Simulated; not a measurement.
# Monolayer Hf2CS2 (M2XT2-fcc type, a generated structure): relaxation and tunnelling images, part 2 of 3

The task: relax monolayer Hf2CS2 (M2XT2-fcc type, a generated structure) and compute the vacuum tail of its states by energy, as an STM tip samples it.

DFT PBE+D3(BJ), scalar-relativistic, plane waves, PAW. The steps go on from the part before.

### 4 Relaxing the atoms

input.yaml reads:

```yaml
crystal:
  lattice:
    - [3.4099718263, 0.0, 0.0]
    - [-1.7049859132, 2.9531222278, 0.0]
    - [0.0, 0.0, 25.7556766095]
  atoms:
    - { symbol: Hf, position: [0.3333333333, 0.6666666667, 0.5511934002] }
    - { symbol: Hf, position: [0.6666666667, 0.3333333333, 0.4488065992] }
    - { symbol: C, position: [0.0, 0.0, 0.4999999995] }
    - { symbol: S, position: [0.6666666667, 0.3333333333, 0.6117360786] }
    - { symbol: S, position: [0.3333333333, 0.6666666667, 0.3882639214] }
basis:
  ecutwfc: 420.0
  fft_grid_basis: typed
kpoints:
  mp_grid: { grid: [9, 9, 1] }
hamiltonian:
  xc: pbe
  dispersion: d3bj
  pseudopotentials: { kind: paw }
scf:
  occupations: { method: gaussian, width: 0.05 }
output:
  forces: true
  eigenvalues: true
efield:
  axis: 3
  dipole_correction: true
  ramp_width: 0.04
relax:
  adjacent_minimum: "off"
  f_tol: 0.04
  max_steps: 40
```

Launch:

```bash
dft run input.yaml --threads 1 --pin off --max-ram 2211MiB --backend cpu --events-out ev --progress --plain --runs-dir out
```

What it wrote:

```text
Warning: RAYON_NUM_THREADS=1 ignored (pool sized by the plan → 1); use --threads N
Engine: dft, aarch64-unknown-linux-gnu
Pseudopotentials: kind: paw
Pseudopotential: Hf, paw, valence charge 26, recommended cutoff 420 eV (normal), Hf.paw
Pseudopotential: C, paw, valence charge 4, recommended cutoff 420 eV (normal), C.paw
Pseudopotential: S, paw, valence charge 6, recommended cutoff 420 eV (normal), S.paw
Functional definition: PBE
  parameter kappa = 0.804
  parameter beta = 0.06672455060314922
  exchange = pbe_x(kappa = kappa, mu = beta*pi^2/3)
  correlation = pbe_c(beta = beta)
Crystal: 5 atoms, lattice volume = 259.361 Å³
Basis set: ecut = 420 eV, 5091 PW (Γ), exchange–correlation on 48×48×360 points (8 copies of the dense FFT grid, shifted against one another)
Bands: 41, of which v1, the nominal top of the filled ones, is band 34 counted from 1 (33 counted from 0)
Symmetry: 6 space group operations
k-points: 12 of 81 (time reversal used)
Non-local potential: Hf, projectors of the file, l = 0: 3, l = 1: 2, l = 2: 2, l = 3: 3
Non-local potential: C, projectors of the file, l = 0: 2, l = 1: 2, l = 2: 1
Non-local potential: S, projectors of the file, l = 0: 2, l = 1: 2, l = 2: 2
PAW form: soft (Blöchl's): semilocal exchange-correlation on the pseudo side does not see the compensation charge
PAW one-centre angular grid: Hf, 590 points (default); XC on 64 Gauss nodes
PAW one-centre angular grid: C, 110 points (default); XC on 64 Gauss nodes
PAW one-centre angular grid: S, 110 points (default); XC on 64 Gauss nodes
Initial density: superposition of atomic densities (neutral atoms: chi_scale 0, normalization atom), corrected by the library's trained network
Initial wavefunctions: pseudopotential atomic-orbital guess
Functional: x = pbe(κ = 0.804, μ = 0.2195149727645171), c = pbe(β = 0.06672455060314922)
SCF iter   1: F=—  HF=-33505.262233 eV  |F-HF|=—  |Δ(HF+E_count)|=         —  Δρ=2.28e-3  dr2=4.46e-2  ethr=1.77e-3  p=-0.000 e·Å  D=-4.77e-10 V/Å  ΔV_dip=0.00 eV  dr2_dipole=7.99e-9  V_vac-E_F(+/−)=6.22/6.22 eV  ⟨swp⟩=8.2  Hψ=2220  notcnv=0  defer=3
efield: sawtooth ramp at fractional position 0.9800 (placed from the atoms, in the widest stretch of the axis that holds none; the zero of the levels goes with the place), width 0.0400; the density the first Hamiltonian is built on has a dipole p = -0.000 e·Å; the dipole correction subtracts the counter field D = -4.77e-10 V/Å, which shifts the + side's vacuum level by +0.00 eV against the − side's; the planar-averaged density in the ramp window peaks in size at 1.1e-6 e/Å³
preconditioner: auto → LDOS  [insulator: Δε(μ)=0.151 eV  Ē_g=16.268 eV  σ=0.050 eV  W_gap=0.67  n_scr=34 (ndim 8)  ℏωp=18.4 eV  f_vac=0.657  D(μ)=1.53/eV (n_scr^D=8)  ε∞_Penn≈2.3  β→1.0]
SCF iter   2: F=—  HF=-33505.264824 eV  |F-HF|=—  |Δ(HF+E_count)|=   2.59e-3  Δρ=1.72e-3  dr2=1.18e-2  ethr=6.56e-5  p=0.000 e·Å  D=2.01e-5 V/Å  ΔV_dip=-0.00 eV  dr2_dipole=2.40e-8  V_vac-E_F(+/−)=6.29/6.29 eV  ⟨swp⟩=2.2  Hψ=1043  notcnv=0  defer=24
SCF iter   3: F=—  HF=-33505.262665 eV  |F-HF|=—  |Δ(HF+E_count)|=   2.16e-3  Δρ=6.47e-4  dr2=6.28e-3  ethr=1.74e-5  p=-0.000 e·Å  D=-1.00e-5 V/Å  ΔV_dip=0.00 eV  dr2_dipole=3.74e-9  V_vac-E_F(+/−)=6.17/6.17 eV  ⟨swp⟩=2.0  Hψ=912  notcnv=0  defer=24
SCF iter   4: F=—  HF=-33505.262061 eV  |F-HF|=—  |Δ(HF+E_count)|=   6.04e-4  Δρ=3.86e-4  dr2=9.39e-4  ethr=9.24e-6  p=-0.000 e·Å  D=-5.10e-6 V/Å  ΔV_dip=0.00 eV  dr2_dipole=5.87e-10  V_vac-E_F(+/−)=6.21/6.21 eV  ⟨swp⟩=2.0  Hψ=565  notcnv=0  defer=24
SCF iter   5: F=—  HF=-33505.261877 eV  |F-HF|=—  |Δ(HF+E_count)|=   1.84e-4  Δρ=1.06e-4  dr2=1.26e-4  ethr=1.38e-6  p=-0.000 e·Å  D=-7.30e-7 V/Å  ΔV_dip=0.00 eV  dr2_dipole=3.03e-11  V_vac-E_F(+/−)=6.21/6.21 eV  ⟨swp⟩=2.1  Hψ=838  notcnv=0  defer=24
SCF iter   6: F=-33505.261872 eV  HF=-33505.261872 eV  |F-HF|=3.67e-7  |Δ(HF+E_count)|=   4.93e-6  Δρ=1.12e-5  dr2=5.70e-7  ethr=5.88e-8  p=-0.000 e·Å  D=-6.59e-7 V/Å  ΔV_dip=0.00 eV  dr2_dipole=3.38e-12  V_vac-E_F(+/−)=6.21/6.21 eV  ⟨swp⟩=10.8  Hψ=2704  notcnv=0
SCF 1 converged in 6 iterations: F = -33505.261872 eV  dr2 = 5.70e-7
relax step   1: F+E_penalty+E_count = -33505.26187226 eV  Δ(F+E_penalty+E_count) = +0.000e0 eV  max|allowed force component| = 5.816e-2 eV/Å  Δτ_max = 0.0000 Å  (6 SCF iters, dr2 threshold 4.00e-5 eV, accepted)
Initial density: handed on by an earlier stage of this run
Initial wavefunctions: those handed on with the density
iter 1 solved again at ethr=2.02e-7 eV; its pass at ethr=3.10e-3 eV (dr2=1.37e-4 eV) is discarded
SCF iter   1: F=—  HF=-33505.261980 eV  |F-HF|=—  |Δ(HF+E_count)|=         —  Δρ=2.30e-4  dr2=1.25e-4  ethr=2.02e-7  p=-0.000 e·Å  D=-6.59e-7 V/Å  ΔV_dip=0.00 eV  dr2_dipole=4.98e-13  V_vac-E_F(+/−)=6.21/6.21 eV  ⟨swp⟩=2.3  Hψ=1556  notcnv=0  defer=24
efield: sawtooth ramp at fractional position 0.9800 (handed on by an earlier solve), width 0.0400; the density the first Hamiltonian is built on has a dipole p = -0.000 e·Å; the dipole correction subtracts the counter field D = -6.59e-7 V/Å, which shifts the + side's vacuum level by +0.00 eV against the − side's; the planar-averaged density in the ramp window peaks in size at 1.6e-7 e/Å³
preconditioner: auto → LDOS  [insulator: Δε(μ)=0.169 eV  Ē_g=16.261 eV  σ=0.050 eV  W_gap=0.67  n_scr=34 (ndim 8)  ℏωp=18.4 eV  f_vac=0.658  D(μ)=1.53/eV (n_scr^D=8)  ε∞_Penn≈2.3  β→1.0]
SCF iter   2: F=—  HF=-33505.261986 eV  |F-HF|=—  |Δ(HF+E_count)|=   5.89e-6  Δρ=1.28e-4  dr2=2.13e-4  ethr=1.84e-7  p=0.000 e·Å  D=1.25e-6 V/Å  ΔV_dip=-0.00 eV  dr2_dipole=4.33e-11  V_vac-E_F(+/−)=6.23/6.23 eV  ⟨swp⟩=2.7  Hψ=869  notcnv=0  defer=24
SCF iter   3: F=—  HF=-33505.261958 eV  |F-HF|=—  |Δ(HF+E_count)|=   2.75e-5  Δρ=4.22e-5  dr2=7.05e-6  ethr=1.84e-7  p=-0.000 e·Å  D=-5.18e-7 V/Å  ΔV_dip=0.00 eV  dr2_dipole=2.90e-12  V_vac-E_F(+/−)=6.22/6.22 eV  ⟨swp⟩=2.0  Hψ=619  notcnv=0  defer=24
SCF iter   4: F=—  HF=-33505.261872 eV  |F-HF|=—  |Δ(HF+E_count)|=   8.62e-5  Δρ=1.61e-5  dr2=1.63e-6  ethr=1.04e-8  p=0.000 e·Å  D=1.40e-7 V/Å  ΔV_dip=-0.00 eV  dr2_dipole=2.82e-12  V_vac-E_F(+/−)=6.22/6.22 eV  ⟨swp⟩=2.6  Hψ=785  notcnv=0  defer=24
SCF iter   5: F=—  HF=-33505.261872 eV  |F-HF|=—  |Δ(HF+E_count)|=  3.35e-10  Δρ=4.33e-6  dr2=2.25e-7  ethr=2.39e-9  p=-0.000 e·Å  D=-1.28e-7 V/Å  ΔV_dip=0.00 eV  dr2_dipole=2.18e-14  V_vac-E_F(+/−)=6.22/6.22 eV  ⟨swp⟩=2.7  Hψ=870  notcnv=0  defer=24
SCF iter   6: F=-33505.261872 eV  HF=-33505.261872 eV  |F-HF|=1.83e-8  |Δ(HF+E_count)|=   1.28e-7  Δρ=9.96e-7  dr2=6.11e-9  ethr=1.47e-10  p=-0.000 e·Å  D=-5.14e-8 V/Å  ΔV_dip=0.00 eV  dr2_dipole=7.63e-14  V_vac-E_F(+/−)=6.22/6.22 eV  ⟨swp⟩=10.2  Hψ=2291  notcnv=0
SCF 2 converged in 6 iterations: F = -33505.261872 eV  dr2 = 6.11e-9
relax step   2: F+E_penalty+E_count = -33505.26187226 eV  Δ(F+E_penalty+E_count) = +6.257e-9 eV  max|allowed force component| = 6.366e-2 eV/Å  Δτ_max = 0.0041 Å  (6 SCF iters, rejected (line search))
SCF iter   1: F=—  HF=-33505.261982 eV  |F-HF|=—  |Δ(HF+E_count)|=         —  Δρ=2.33e-4  dr2=1.27e-4  ethr=1.84e-6  p=-0.000 e·Å  D=-5.14e-8 V/Å  ΔV_dip=0.00 eV  dr2_dipole=3.85e-12  V_vac-E_F(+/−)=6.22/6.22 eV  ⟨swp⟩=2.3  Hψ=1065  notcnv=0  defer=24
efield: sawtooth ramp at fractional position 0.9800 (handed on by an earlier solve), width 0.0400; the density the first Hamiltonian is built on has a dipole p = -0.000 e·Å; the dipole correction subtracts the counter field D = -5.14e-8 V/Å, which shifts the + side's vacuum level by +0.00 eV against the − side's; the planar-averaged density in the ramp window peaks in size at 9.0e-8 e/Å³
preconditioner: auto → LDOS  [insulator: Δε(μ)=0.153 eV  Ē_g=16.264 eV  σ=0.050 eV  W_gap=0.67  n_scr=34 (ndim 8)  ℏωp=18.4 eV  f_vac=0.658  D(μ)=1.53/eV (n_scr^D=8)  ε∞_Penn≈2.3  β→1.0]
SCF iter   2: F=—  HF=-33505.261980 eV  |F-HF|=—  |Δ(HF+E_count)|=   1.56e-6  Δρ=1.21e-4  dr2=1.97e-4  ethr=1.87e-7  p=-0.000 e·Å  D=-4.85e-7 V/Å  ΔV_dip=0.00 eV  dr2_dipole=3.18e-12  V_vac-E_F(+/−)=6.20/6.20 eV  ⟨swp⟩=3.1  Hψ=1049  notcnv=0  defer=24
SCF iter   3: F=—  HF=-33505.261953 eV  |F-HF|=—  |Δ(HF+E_count)|=   2.70e-5  Δρ=4.40e-5  dr2=8.28e-6  ethr=1.87e-7  p=0.000 e·Å  D=1.01e-7 V/Å  ΔV_dip=-0.00 eV  dr2_dipole=8.11e-14  V_vac-E_F(+/−)=6.22/6.22 eV  ⟨swp⟩=2.0  Hψ=601  notcnv=0  defer=24
SCF iter   4: F=—  HF=-33505.261873 eV  |F-HF|=—  |Δ(HF+E_count)|=   8.08e-5  Δρ=1.91e-5  dr2=1.76e-6  ethr=1.22e-8  p=-0.000 e·Å  D=-5.97e-8 V/Å  ΔV_dip=0.00 eV  dr2_dipole=3.18e-13  V_vac-E_F(+/−)=6.21/6.21 eV  ⟨swp⟩=2.1  Hψ=817  notcnv=0  defer=24
SCF iter   5: F=—  HF=-33505.261872 eV  |F-HF|=—  |Δ(HF+E_count)|=   5.06e-8  Δρ=4.73e-6  dr2=2.59e-7  ethr=2.59e-9  p=-0.000 e·Å  D=-4.12e-8 V/Å  ΔV_dip=0.00 eV  dr2_dipole=9.91e-14  V_vac-E_F(+/−)=6.21/6.21 eV  ⟨swp⟩=2.2  Hψ=839  notcnv=0  defer=24
SCF iter   6: F=-33505.261873 eV  HF=-33505.261873 eV  |F-HF|=1.58e-8  |Δ(HF+E_count)|=   1.54e-7  Δρ=1.08e-6  dr2=7.89e-9  ethr=1.47e-10  p=0.000 e·Å  D=3.20e-8 V/Å  ΔV_dip=-0.00 eV  dr2_dipole=8.00e-15  V_vac-E_F(+/−)=6.21/6.21 eV  ⟨swp⟩=10.2  Hψ=2316  notcnv=0
SCF 3 converged in 6 iterations: F = -33505.261873 eV  dr2 = 7.89e-9
relax step   3: F+E_penalty+E_count = -33505.26187265 eV  Δ(F+E_penalty+E_count) = -3.884e-7 eV  max|allowed force component| = 5.827e-2 eV/Å  Δτ_max = 0.0000 Å  (6 SCF iters, accepted)
SCF iter   1: F=—  HF=-33505.261973 eV  |F-HF|=—  |Δ(HF+E_count)|=         —  Δρ=2.37e-4  dr2=1.30e-4  ethr=1.91e-6  p=0.000 e·Å  D=3.20e-8 V/Å  ΔV_dip=-0.00 eV  dr2_dipole=1.55e-16  V_vac-E_F(+/−)=6.21/6.21 eV  ⟨swp⟩=2.3  Hψ=1058  notcnv=0  defer=24
efield: sawtooth ramp at fractional position 0.9800 (handed on by an earlier solve), width 0.0400; the density the first Hamiltonian is built on has a dipole p = 0.000 e·Å; the dipole correction subtracts the counter field D = 3.20e-8 V/Å, which shifts the + side's vacuum level by -0.00 eV against the − side's; the planar-averaged density in the ramp window peaks in size at 8.5e-8 e/Å³
SCF iter   2: F=—  HF=-33505.261976 eV  |F-HF|=—  |Δ(HF+E_count)|=   3.02e-6  Δρ=1.20e-4  dr2=1.93e-4  ethr=1.90e-7  p=0.000 e·Å  D=1.68e-8 V/Å  ΔV_dip=-0.00 eV  dr2_dipole=1.21e-14  V_vac-E_F(+/−)=6.23/6.23 eV  ⟨swp⟩=3.2  Hψ=1047  notcnv=0  defer=24
SCF iter   3: F=—  HF=-33505.261945 eV  |F-HF|=—  |Δ(HF+E_count)|=   3.09e-5  Δρ=4.63e-5  dr2=1.60e-5  ethr=1.90e-7  p=0.000 e·Å  D=2.07e-8 V/Å  ΔV_dip=-0.00 eV  dr2_dipole=8.54e-14  V_vac-E_F(+/−)=6.22/6.22 eV  ⟨swp⟩=2.0  Hψ=602  notcnv=0  defer=24
SCF iter   4: F=—  HF=-33505.261867 eV  |F-HF|=—  |Δ(HF+E_count)|=   7.81e-5  Δρ=2.04e-5  dr2=1.48e-6  ethr=2.35e-8  p=0.000 e·Å  D=3.08e-9 V/Å  ΔV_dip=-0.00 eV  dr2_dipole=4.17e-14  V_vac-E_F(+/−)=6.22/6.22 eV  ⟨swp⟩=2.2  Hψ=787  notcnv=0  defer=24
SCF iter   5: F=—  HF=-33505.261867 eV  |F-HF|=—  |Δ(HF+E_count)|=   1.06e-7  Δρ=3.96e-6  dr2=1.90e-7  ethr=2.17e-9  p=0.000 e·Å  D=7.48e-9 V/Å  ΔV_dip=-0.00 eV  dr2_dipole=1.11e-15  V_vac-E_F(+/−)=6.22/6.22 eV  ⟨swp⟩=2.0  Hψ=842  notcnv=0  defer=24
SCF iter   6: F=-33505.261867 eV  HF=-33505.261867 eV  |F-HF|=1.35e-8  |Δ(HF+E_count)|=   8.07e-8  Δρ=9.91e-7  dr2=6.82e-9  ethr=1.47e-10  p=-0.000 e·Å  D=-3.97e-9 V/Å  ΔV_dip=0.00 eV  dr2_dipole=7.80e-16  V_vac-E_F(+/−)=6.22/6.22 eV  ⟨swp⟩=10.2  Hψ=2325  notcnv=0
SCF 4 converged in 6 iterations: F = -33505.261867 eV  dr2 = 6.82e-9
relax step   4: F+E_penalty+E_count = -33505.26186712 eV  Δ(F+E_penalty+E_count) = +5.532e-6 eV  max|allowed force component| = 6.447e-2 eV/Å  Δτ_max = 0.0041 Å  (6 SCF iters, rejected (line search))
SCF iter   1: F=—  HF=-33505.262128 eV  |F-HF|=—  |Δ(HF+E_count)|=         —  Δρ=1.67e-4  dr2=7.09e-5  ethr=9.74e-7  p=-0.000 e·Å  D=-3.97e-9 V/Å  ΔV_dip=0.00 eV  dr2_dipole=5.72e-14  V_vac-E_F(+/−)=6.22/6.22 eV  ⟨swp⟩=2.2  Hψ=1040  notcnv=0  defer=8
efield: sawtooth ramp at fractional position 0.9800 (handed on by an earlier solve), width 0.0400; the density the first Hamiltonian is built on has a dipole p = -0.000 e·Å; the dipole correction subtracts the counter field D = -3.97e-9 V/Å, which shifts the + side's vacuum level by +0.00 eV against the − side's; the planar-averaged density in the ramp window peaks in size at 8.7e-8 e/Å³
preconditioner: auto → LDOS  [insulator: Δε(μ)=0.162 eV  Ē_g=16.262 eV  σ=0.050 eV  W_gap=0.67  n_scr=34 (ndim 8)  ℏωp=18.4 eV  f_vac=0.658  D(μ)=1.53/eV (n_scr^D=8)  ε∞_Penn≈2.3  β→1.0]
SCF iter   2: F=—  HF=-33505.262026 eV  |F-HF|=—  |Δ(HF+E_count)|=   1.02e-4  Δρ=4.83e-5  dr2=1.24e-5  ethr=1.04e-7  p=-0.000 e·Å  D=-4.71e-8 V/Å  ΔV_dip=0.00 eV  dr2_dipole=1.96e-14  V_vac-E_F(+/−)=6.22/6.22 eV  ⟨swp⟩=2.2  Hψ=932  notcnv=0  defer=5
SCF iter   3: F=—  HF=-33505.262027 eV  |F-HF|=—  |Δ(HF+E_count)|=   8.37e-7  Δρ=3.58e-5  dr2=3.32e-6  ethr=1.82e-8  p=0.000 e·Å  D=1.22e-8 V/Å  ΔV_dip=-0.00 eV  dr2_dipole=1.31e-14  V_vac-E_F(+/−)=6.22/6.22 eV  ⟨swp⟩=2.0  Hψ=852  notcnv=0  defer=5
SCF iter   4: F=—  HF=-33505.262026 eV  |F-HF|=—  |Δ(HF+E_count)|=   6.44e-7  Δρ=5.58e-6  dr2=2.72e-7  ethr=4.89e-9  p=-0.000 e·Å  D=-1.75e-8 V/Å  ΔV_dip=0.00 eV  dr2_dipole=4.36e-14  V_vac-E_F(+/−)=6.22/6.22 eV  ⟨swp⟩=2.0  Hψ=851  notcnv=0  defer=5
SCF iter   5: F=-33505.262026 eV  HF=-33505.262026 eV  |F-HF|=1.52e-9  |Δ(HF+E_count)|=   1.63e-7  Δρ=2.30e-6  dr2=3.12e-8  ethr=1.47e-10  p=0.000 e·Å  D=3.39e-8 V/Å  ΔV_dip=-0.00 eV  dr2_dipole=3.17e-14  V_vac-E_F(+/−)=6.22/6.22 eV  ⟨swp⟩=10.6  Hψ=2467  notcnv=0
SCF 5 converged in 5 iterations: F = -33505.262026 eV  dr2 = 3.12e-8
relax step   5: F+E_penalty+E_count = -33505.26202635 eV  Δ(F+E_penalty+E_count) = -1.537e-4 eV  max|allowed force component| = 1.906e-3 eV/Å  Δτ_max = 0.0020 Å  (5 SCF iters, accepted)
SCF converged after 5 iterations
Free energy (F): -33505.262026 eV
Harris-Foulkes:  -33505.262026 eV  (|F-HF|=1.52e-9)
Internal energy: -33505.260116 eV  (E = F + TS)
E sigma→0 (E₀):  -33505.261071 eV
Entropy (-TS):   -0.001910 eV (-0.382 meV/atom)
Fermi energy:    0.248522 eV
Dipole field:    D = -0.000000 V/Å  (p = -0.000000 e·Å, saw-weighted, corrected)
Work function:   Φ+ = 6.2163 eV   Φ− = 6.2163 eV
Levels:          The Fermi level and band energies are counted from a zero that moves with the ramp; work functions are not
--- Per-component energies (eV) ---
  E_band       = -1021.130317
  E_kinetic    = 1146.419645
  E_local      = -116355.249168  (includes V_loc(G=0)·N_el)
  E_nonlocal   = -2403.726482
  E_hartree    = 57264.282133
  E_xc         = -843.184681
  E_vxc        = -767.969744  (∫ρ·V_xc dr)
  E_paw        = -15154.322721  (= ΣΔE_a)
  E_vpaw       = 2830.867141  (= ΣTr[D̂ρ^β])
  E_aug_tail   = 0.000007  (compensation charges beyond the density's cutoff)
  E_efield     = 0.000000  (sawtooth field / dipole correction)
  E_vefield    = -0.000000  (∫n·V_field dr)
  E_ewald      = 42841.922268
  E_disp       = -1.401117  (pairwise vdW)
  E_smearing   = -0.001910  (= −TS)
  E_closure    = -0.000000  (closes the sum)
  Σ components = -33505.262026   (vs F -33505.262026, Δ=0.00e0)
--- Forces (eV/Å), atoms counted from 1 ---
  atom   1  Hf    -0.00000000     0.00000000    -0.00190568
  atom   2  Hf     0.00000000     0.00000000     0.00190542
  atom   3  C      0.00000000     0.00000000     0.00000022
  atom   4  S      0.00000000     0.00000000    -0.00061795
  atom   5  S     -0.00000000    -0.00000000     0.00061794
  max |Σ_I F_I| component: 5.29e-8 eV/Å
--- Band table (eV; the first three rows and the last of 12) ---
  k-point 0: bands = ["-61.1908", "-61.1713", "-30.0870", "-29.7809", "-29.7558", "-29.7558", "-29.7161", "-29.7161", "-12.7050", "-12.3556", "-11.2341", "-11.1530", "-11.1366", "-11.1366", "-11.1297", "-11.1226", "-11.1226", "-11.1058", "-11.1019", "-11.1019", "-11.0939", "-11.0924", "-11.0918", "-11.0918", "-9.7217", "-4.9056", "-2.6042", "-2.4256", "-2.4256", "-0.9109", "-0.9109", "-0.3066", "0.8030", "0.8030", "1.9418", "1.9418", "2.1961", "3.7721", "3.8082", "3.8082", "5.0208"]
  k-point 1: bands = ["-61.1884", "-61.1700", "-30.0735", "-29.8251", "-29.7692", "-29.7601", "-29.7508", "-29.7220", "-12.5432", "-12.2537", "-11.2234", "-11.1502", "-11.1336", "-11.1326", "-11.1246", "-11.1240", "-11.1214", "-11.1084", "-11.1034", "-11.0975", "-11.0972", "-11.0946", "-11.0915", "-11.0897", "-9.7146", "-4.6650", "-3.1357", "-2.3309", "-1.8866", "-1.6921", "-0.9313", "-0.3487", "-0.0482", "0.2638", "1.6909", "2.4662", "2.6782", "3.6982", "4.0728", "4.2638", "4.8660"]
  k-point 2: bands = ["-61.1822", "-61.1667", "-30.0445", "-29.9320", "-29.8494", "-29.8010", "-29.7563", "-29.7388", "-12.1426", "-11.9961", "-11.2003", "-11.1429", "-11.1264", "-11.1264", "-11.1254", "-11.1192", "-11.1122", "-11.1118", "-11.1079", "-11.1019", "-11.1004", "-11.0912", "-11.0889", "-11.0601", "-9.6678", "-4.0825", "-3.4503", "-2.7194", "-2.1706", "-2.0306", "-1.5099", "-1.0653", "-0.3493", "-0.2652", "0.9641", "3.1570", "3.3399", "3.5580", "4.7353", "4.8673", "5.2914"]
  k-point 11: bands = ["-61.1630", "-61.1630", "-30.0385", "-30.0335", "-30.0335", "-29.9222", "-29.8076", "-29.8076", "-11.4292", "-11.4292", "-11.1719", "-11.1382", "-11.1382", "-11.1256", "-11.1191", "-11.1191", "-11.1144", "-11.1144", "-11.1083", "-11.1000", "-11.0997", "-11.0997", "-10.8510", "-10.8510", "-9.0824", "-3.8418", "-3.8418", "-3.4369", "-3.3953", "-2.1359", "-2.1359", "-1.8651", "-1.8080", "-1.8080", "3.2432", "3.2432", "3.2890", "5.0397", "5.0397", "5.2215", "6.5937"]
--- Relaxed structure (5 steps of the walk, 3 accepted, 0 SCFs on fresh bases) ---
  F+E_penalty+E_count = -33505.26202635 eV   max|allowed force component| = 1.906e-3 eV/Å
  atoms:
    - { symbol: Hf, position: [0.3333333333333333, 0.6666666666666667, 0.5511433016133634] }
    - { symbol: Hf, position: [0.6666666666666666, 0.33333333333333337, 0.4488566979921805] }
    - { symbol: C, position: [-5.206834207749059e-25, -1.7356114001595634e-25, 0.499999998879072] }
    - { symbol: S, position: [0.6666666666666666, 0.33333333333333337, 0.6118145572836127] }
    - { symbol: S, position: [0.3333333333333333, 0.6666666666666667, 0.38818544313177206] }
```

Run time: 99 s. Hardware: 1 thread of Arm Neoverse N1, shared host; peak memory 0.46 GiB.

The steps of the relaxation:

| step | E - E(step 1) (eV/cell) | largest force component (eV/Å) |
| --- | --- | --- |
| 1 | 0.0000 | 0.0582 |
| 2 | 0.0000 | 0.0637 |
| 3 | 0.0000 | 0.0583 |
| 4 | 0.0000 | 0.0645 |
| 5 | -0.0002 | 0.0019 |

Step 1 is the start. Steps 2, 4 were tried and not accepted.

Read from this run: work function 6.22 eV.

(Part 2 of 3 ends here.)
